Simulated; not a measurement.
**Ta2Mo: what a guessed cell relaxes into**

Aim: relax a trial structure of Ta2Mo and see where it ends.

Program: an electronic-structure code. Level of theory: DFT PBE, scalar-relativistic, plane waves, PAW. These are calculated values, not measurements.

### 1 The system as given

The structure is tetragonal, space group P4/mmm (No. 123). The conventional cell has a = 3.730 Å, b = 3.730 Å, c = 3.937 Å, α = 90.00°, β = 90.00°, γ = 90.00°. Ta (site symmetry mmm) has 2 Mo at 1.86 Å in its first shell of neighbours. Mo (site symmetry 4/mmm) has 4 Ta at 1.86 Å in its first shell of neighbours.

Coordinates:

```
Ta Mo
1.0
     3.72970    0.00000    0.00000
     0.00000    3.72970    0.00000
     0.00000    0.00000    3.93737
Ta Mo
2 1
Direct
  0.50000 0.00000 0.00000
  0.00000 0.50000 0.00000
  0.00000 0.00000 0.00000
```

A structure generator made this guess: random cell by space group and Wyckoff sites (P4/mmm, No. 123). Lengths come from tabulated atomic sizes and are only a guess.

### 2 The guess as it stands, on a coarse mesh

Contents of input.yaml:

```yaml
crystal:
  lattice:
    - [3.72969861, 0.0, 0.0]
    - [0.0, 3.72969861, 0.0]
    - [0.0, 0.0, 3.93736971]
  atoms:
    - { symbol: Ta, position: [0.5, 0.0, 0.0] }
    - { symbol: Ta, position: [0.0, 0.5, 0.0] }
    - { symbol: Mo, position: [0.0, 0.0, 0.0] }
basis:
  ecutwfc: 420
kpoints:
  mp_grid: { grid: [6, 6, 4] }
hamiltonian:
  xc: pbe
scf:
  occupations: { method: gaussian, width: 0.1 }
  lower_state_search: "off"
output:
  forces: true
  stress: true
  eigenvalues: true
```

Command:

```bash
$ dft run input.yaml --threads 1 --pin off --max-ram 2560MiB --backend cpu --events-out ev --progress --plain --runs-dir out
```

The log of the run, shortened:

```text
Warning: RAYON_NUM_THREADS=1 ignored (pool sized by the plan → 1); use --threads N
[...]
Pseudopotentials: kind: paw
Pseudopotential: Ta, paw, valence charge 13, recommended cutoff 420 eV (normal), Ta.paw
Pseudopotential: Mo, paw, valence charge 14, recommended cutoff 420 eV (normal), Mo.paw
Functional definition: PBE
[...]
Crystal: 3 atoms, lattice volume = 54.771 Å³
Basis set: ecut = 420 eV, 1053 PW (Γ), exchange–correlation on 50×50×54 points (8 copies of the dense FFT grid, shifted against one another)
Bands: 24, of which v1, the nominal top of the filled ones, is band 20 counted from 1 (19 counted from 0)
Symmetry: 16 space group operations
Space group: P4/mmm (ITA 123), of the structure as read, at distance tolerance 3.8e-5 Å
[...]
SCF iter   8: F=-24792.092435 eV  HF=-24792.092435 eV  |F-HF|=4.86e-8  |Δ(HF+E_count)|=   3.92e-7  Δρ=1.12e-5  dr2=8.35e-8  ethr=2.50e-10  ⟨swp⟩=5.6  Hψ=3353  notcnv=0
[...]
SCF converged after 8 iterations
Free energy (F): -24792.092435 eV
[...]
E sigma→0 (E₀):  -24792.084271 eV
Entropy (-TS):   -0.016328 eV (-5.443 meV/atom)
Fermi energy:    17.877950 eV
[...]
--- Forces (eV/Å), atoms counted from 1 ---
  atom   1  Ta     0.00000000    -0.00000000    -0.00000000
  atom   2  Ta     0.00000000     0.00000000     0.00000000
  atom   3  Mo     0.00000000     0.00000000     0.00000000
[...]
--- Stress (GPa, compression-positive) ---
      304.000461      -0.000000      -0.000000
       -0.000000     304.000461       0.000000
       -0.000000       0.000000      -5.903892
  P = ⅓ Tr σ = 200.6990 GPa (2006.990 kbar)
--- Band table (eV; the first three rows and the last of 30) ---
[... band rows left out ...]
[...]
```

Wall time 1.5 s (1 thread of Intel Xeon 6975P-C (Granite Rapids), shared host); peak memory 0.39 GiB.

From the probe: pressure 200.7 GPa, largest force 0.00 eV/Å, gap on this mesh none (metal). A guess like this is first relaxed loosely on the coarse mesh.

[end of part 1 of 4]
